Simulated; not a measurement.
# CdSn2Te3: further runs on a relaxed guess, part 3 of 4

The task, for CdSn2Te3: compute bands, density of states and charges, tighten the relaxation, test it by its phonons and repeat the electronic structure at other levels of theory.

DFT PBE, scalar-relativistic, plane waves, PAW.

### 6 Phonons at the zone centre

Input file input.yaml:

```yaml
crystal:
  lattice:
    - [3.6825551546, 2.1261242098, 4.0480298649]
    - [-3.6825551546, 2.1261242098, 4.0480298649]
    - [0.0, -4.2522484195, 4.048029865]
  atoms:
    - { symbol: Cd, position: [0.5, 0.5, 0.5] }
    - { symbol: Sn, position: [0.8357976083, 0.8357976083, 0.8357976083] }
    - { symbol: Sn, position: [0.1642023917, 0.1642023917, 0.1642023917] }
    - { symbol: Te, position: [0.0, 0.3369126138, 0.6630873862] }
    - { symbol: Te, position: [0.3369126138, 0.6630873862, 0.0] }
    - { symbol: Te, position: [0.6630873862, 0.0, 0.3369126138] }
basis:
  ecutwfc: 420
kpoints:
  mp_grid: { grid: [6, 6, 6] }
hamiltonian:
  xc: pbe
scf:
  occupations: { method: fermi_dirac, width: 0.15 }
output:
  eigenvalues: true
phonons:
  method: dfpt
  eigenvectors: true
```

Started as:

```bash
$ dft run input.yaml --threads 1 --pin off --max-ram 2560MiB --backend cpu --events-out ev --progress --plain --runs-dir out
```

Output:

```text
Warning: RAYON_NUM_THREADS=1 ignored (pool sized by the plan → 1); use --threads N
band count auto-derived: 59 (N_el = 96.0; filled up to band 48; 58 by the electrons, moments and atoms)
Engine: dft, x86_64-unknown-linux-gnu
Pseudopotentials: kind: paw
Pseudopotential: Cd, paw, valence charge 20, recommended cutoff 420 eV (normal), Cd.paw
Pseudopotential: Sn, paw, valence charge 14, recommended cutoff 420 eV (normal), Sn.paw
Pseudopotential: Te, paw, valence charge 16, recommended cutoff 420 eV (normal), Te.paw
Functional definition: PBE
  parameter kappa = 0.804
  parameter beta = 0.06672455060314922
  exchange = pbe_x(kappa = kappa, mu = beta*pi^2/3)
  correlation = pbe_c(beta = beta)
Crystal: 6 atoms, lattice volume = 190.166 Å³
Basis set: ecut = 420 eV, 3721 PW (Γ), exchange–correlation on 80×80×80 points (8 copies of the dense FFT grid, shifted against one another)
Bands: 59, of which v1, the nominal top of the filled ones, is band 48 counted from 1 (47 counted from 0)
Symmetry: 6 space group operations
k-points: 112 of 216 (irreducible under 1 space group operation, time reversal used)
Non-local potential: Cd, projectors of the file, l = 0: 3, l = 1: 2, l = 2: 2, l = 3: 1
Non-local potential: Sn, projectors of the file, l = 0: 2, l = 1: 2, l = 2: 2, l = 3: 2
Non-local potential: Te, projectors of the file, l = 0: 2, l = 1: 2, l = 2: 2, l = 3: 2
PAW form: soft (Blöchl's): semilocal exchange-correlation on the pseudo side does not see the compensation charge
PAW one-centre angular grid: Cd, 590 points (default); XC on 64 Gauss nodes
PAW one-centre angular grid: Sn, 590 points (default); XC on 64 Gauss nodes
PAW one-centre angular grid: Te, 590 points (default); XC on 64 Gauss nodes
Initial density: superposition of atomic densities (neutral atoms: chi_scale 0, normalization atom), corrected by the library's trained network
Initial wavefunctions: pseudopotential atomic-orbital guess
Functional: x = pbe(κ = 0.804, μ = 0.2195149727645171), c = pbe(β = 0.06672455060314922)
SCF iter   1: F=—  HF=-41243.825600 eV  |F-HF|=—  |Δ(HF+E_count)|=         —  Δρ=1.96e-3  dr2=8.60e-3  ethr=1.77e-3  ⟨swp⟩=9.2  Hψ=27437  notcnv=0  defer=7
preconditioner: auto → LDOS  [metal: Δε(μ)=0.073 eV  Ē_g=9.221 eV  σ=0.150 eV  W_gap=0.12  n_scr=50 (ndim 8)  ℏωp=16.6 eV  f_vac=0.029  D(μ)=2.03/eV (n_scr^D=6)  β→1.0]
SCF iter   2: F=—  HF=-41243.828651 eV  |F-HF|=—  |Δ(HF+E_count)|=   3.05e-3  Δρ=6.75e-4  dr2=8.16e-4  ethr=8.95e-6  ⟨swp⟩=2.1  Hψ=10885  notcnv=0  defer=7
SCF iter   3: F=—  HF=-41243.828659 eV  |F-HF|=—  |Δ(HF+E_count)|=   7.20e-6  Δρ=5.43e-4  dr2=4.56e-4  ethr=8.49e-7  ⟨swp⟩=2.0  Hψ=12011  notcnv=0  defer=7
SCF iter   4: F=—  HF=-41243.828509 eV  |F-HF|=—  |Δ(HF+E_count)|=   1.49e-4  Δρ=1.30e-4  dr2=2.88e-5  ethr=4.75e-7  ⟨swp⟩=2.0  Hψ=10975  notcnv=0  defer=7
SCF iter   5: F=—  HF=-41243.828507 eV  |F-HF|=—  |Δ(HF+E_count)|=   2.13e-6  Δρ=3.48e-5  dr2=1.80e-6  ethr=3.00e-8  ⟨swp⟩=2.0  Hψ=11852  notcnv=0  defer=7
SCF iter   6: F=—  HF=-41243.828509 eV  |F-HF|=—  |Δ(HF+E_count)|=   1.70e-6  Δρ=4.42e-6  dr2=3.50e-8  ethr=1.88e-9  ⟨swp⟩=2.0  Hψ=11958  notcnv=0  defer=7
SCF iter   7: F=—  HF=-41243.828509 eV  |F-HF|=—  |Δ(HF+E_count)|=   4.02e-9  Δρ=6.95e-7  dr2=6.72e-10  ethr=3.65e-11  ⟨swp⟩=3.0  Hψ=14181  notcnv=0  defer=7
SCF iter   8: F=—  HF=-41243.828509 eV  |F-HF|=—  |Δ(HF+E_count)|=  6.69e-10  Δρ=1.92e-7  dr2=6.10e-11  ethr=1.00e-12  ⟨swp⟩=2.1  Hψ=10008  notcnv=0  defer=7
SCF iter   9: F=-41243.828509 eV  HF=-41243.828509 eV  |F-HF|=7.28e-12  |Δ(HF+E_count)|=  2.91e-11  Δρ=4.93e-8  dr2=5.42e-12  ethr=1.00e-12  ⟨swp⟩=8.7  Hψ=31285  notcnv=0
SCF 1 converged in 9 iterations: F = -41243.828509 eV  dr2 = 5.42e-12
DFPT response loops at Γ: preconditioner auto → Kerker (q_TF=auto, 2.435 Å⁻¹) (partly filled bands, converged f_vac=0.031); β = 1.00, the filter's whole step (`scf.mixing.beta` (0.50) is not read by the response loops under this deck's `scf.mixing.preconditioner`; to damp them name `kerker` or `kerker_dos`, under which they read `scf.mixing.beta`, and type it under 1.00, their step now; both keys bind the ground state too); Broyden in place of MSR1
the response loops of the zone centre start from zero, take more passes and end by a threshold: the memory limit or budget leaves too little room for the subspace of the ground state's own states beside the solves, or none could be made (phonons.method)
SCF converged after 9 iterations
Free energy (F): -41243.828509 eV
Harris-Foulkes:  -41243.828509 eV  (|F-HF|=7.28e-12)
Internal energy: -41243.676089 eV  (E = F + TS)
E sigma→0 (E₀):  -41243.752299 eV
Entropy (-TS):   -0.152420 eV (-25.403 meV/atom)
Fermi energy:    9.126005 eV
--- Per-component energies (eV) ---
  E_band       = -1468.284808
  E_kinetic    = 1415.108265
  E_local      = -9373.205238  (includes V_loc(G=0)·N_el)
  E_nonlocal   = -962.977200
  E_hartree    = 5280.141101
  E_xc         = -1314.493243
  E_vxc        = -725.030961  (∫ρ·V_xc dr)
  E_paw        = -26337.724803  (= ΣΔE_a)
  E_vpaw       = -2382.461436  (= ΣTr[D̂ρ^β])
  E_aug_tail   = -0.000508  (compensation charges beyond the density's cutoff)
  E_ewald      = -9950.524463
  E_smearing   = -0.152420  (= −TS)
  E_closure    = 0.000000  (closes the sum)
  Σ components = -41243.828509   (vs F -41243.828509, Δ=0.00e0)
--- Band table (eV; the first three rows and the last of 112) ---
  k-point 0: bands = ["-93.5370", "-54.6065", "-54.6065", "-54.5841", "-27.5591", "-27.5560", "-27.5560", "-27.5544", "-27.5538", "-27.5538", "-27.5478", "-27.5468", "-27.5468", "-27.5300", "-27.5300", "-27.5292", "-27.5288", "-27.5288", "-27.5288", "-12.5502", "-12.5502", "-12.5443", "-12.5443", "-12.5410", "-12.5410", "-12.5357", "-12.5307", "-12.5307", "-12.5163", "-3.0551", "-1.5017", "-1.5017", "0.5269", "0.5269", "0.5884", "0.6858", "0.6858", "2.3728", "3.2979", "5.4553", "5.5020", "5.5020", "6.0819", "6.0819", "6.3138", "7.2520", "7.9537", "7.9537", "8.1257", "9.6553", "9.6553", "12.1699", "12.1699", "13.0054", "13.6484", "14.1273", "15.2096", "15.2096", "15.5296"]
  k-point 1: bands = ["-93.5370", "-54.6065", "-54.6065", "-54.5841", "-27.5589", "-27.5565", "-27.5557", "-27.5543", "-27.5539", "-27.5538", "-27.5477", "-27.5469", "-27.5466", "-27.5300", "-27.5298", "-27.5295", "-27.5292", "-27.5287", "-27.5285", "-12.5509", "-12.5501", "-12.5445", "-12.5436", "-12.5414", "-12.5400", "-12.5350", "-12.5311", "-12.5303", "-12.5167", "-2.9659", "-1.6432", "-1.4572", "0.5199", "0.5296", "0.5858", "0.6505", "0.7003", "2.3181", "3.2372", "4.9874", "5.3221", "5.8178", "5.8958", "6.4794", "6.7530", "7.1128", "7.7068", "7.8267", "8.7724", "9.5055", "10.4817", "11.8760", "12.3289", "13.0608", "13.4131", "13.5916", "14.4594", "15.0150", "15.7924"]
  k-point 2: bands = ["-93.5370", "-54.6065", "-54.6065", "-54.5841", "-27.5585", "-27.5572", "-27.5555", "-27.5543", "-27.5540", "-27.5538", "-27.5476", "-27.5471", "-27.5466", "-27.5300", "-27.5298", "-27.5295", "-27.5294", "-27.5287", "-27.5283", "-12.5520", "-12.5500", "-12.5449", "-12.5425", "-12.5419", "-12.5380", "-12.5339", "-12.5322", "-12.5299", "-12.5174", "-2.7137", "-1.9337", "-1.4463", "0.5107", "0.5367", "0.5801", "0.6041", "0.7014", "2.3525", "2.9581", "4.8221", "5.0178", "5.7980", "6.0284", "6.4170", "6.8615", "7.3704", "7.6221", "8.5369", "9.5552", "10.2425", "11.2370", "11.5743", "12.1495", "12.2707", "12.6991", "13.5152", "14.0731", "14.4586", "14.6805"]
  k-point 111: bands = ["-93.5370", "-54.6065", "-54.6065", "-54.5841", "-27.5575", "-27.5575", "-27.5561", "-27.5541", "-27.5541", "-27.5539", "-27.5472", "-27.5472", "-27.5469", "-27.5300", "-27.5300", "-27.5293", "-27.5289", "-27.5289", "-27.5288", "-12.5492", "-12.5492", "-12.5450", "-12.5450", "-12.5355", "-12.5355", "-12.5333", "-12.5333", "-12.5305", "-12.5219", "-2.0579", "-1.7442", "-1.7442", "0.4628", "0.5243", "0.5243", "0.6450", "0.6450", "1.1675", "1.6323", "4.0428", "5.2244", "5.2244", "7.2201", "7.2201", "8.4635", "8.7452", "8.7461", "8.7461", "10.6785", "11.1776", "11.3819", "11.3819", "11.8955", "11.8955", "13.2144", "13.8706", "13.8706", "14.0207", "15.8842"]
--- Phonons (Γ-DFPT): 6 representative perturbations + reference, on 112 of 216 k-points (Σ response iterations 52) ---
  k mesh reduced under 1 symmetry operation, with k and −k counted as one. Each operation leaves every solved perturbation unchanged. A smaller set is not used because it would not reduce the number of displacements times k-points to solve
  ASR residual: 3.482e-4 → 0.000e0 eV/Å²; symmetrization residual: 1.626e-4 eV/Å²
  ASR residual per site (eV/Å²): 1.01e-4 1.73e-4 1.73e-4 2.92e-4 3.48e-4 2.92e-4
  Γ frequencies (cm⁻¹): -37.48 0.00 0.00 0.00 45.02 49.17 49.17 49.91 63.52 63.52 69.11 82.06 82.06 85.83 91.86 91.86 99.63 99.63
  non-analytic LO–TO correction: not included (Born effective charges unavailable; polar crystals: no LO–TO splitting at Γ)
```

Run time: 36 min. Hardware: 1 thread of Intel Xeon at 2.70GHz, shared host; peak memory 1.6 GiB.

Optical levels at the zone centre, without the three acoustic modes (i: imaginary):

```csv
cm⁻¹,THz,modes
37i,1.12i,1
45,1.35,1
49,1.47,2
50,1.50,1
64,1.90,2
69,2.07,1
82,2.46,2
86,2.57,1
92,2.75,2
100,2.99,2
```

Displacements in the most unstable mode (37i cm⁻¹), eigenvector over the root of the mass, scaled so that the longest move is 1.

```csv
atom,x,y,z
Cd1,0.00,0.00,-0.55
Sn2,0.00,0.00,-1.00
Sn3,0.00,0.00,-1.00
Te4,-0.09,-0.05,0.78
Te5,0.00,0.10,0.78
Te6,0.09,-0.05,0.78
```

Displacements in the highest mode (100 cm⁻¹), eigenvector over the root of the mass, scaled so that the longest move is 1. It is one member of a degenerate level, so its direction within the level is arbitrary.

```csv
atom,x,y,z
Cd1,0.02,0.00,0.00
Sn2,-0.28,0.77,0.00
Sn3,-0.28,-0.77,0.00
Te4,0.40,0.40,-0.83
Te5,-0.30,0.00,0.00
Te6,0.40,-0.40,0.83
```

(Part 3 of 4 ends here.)
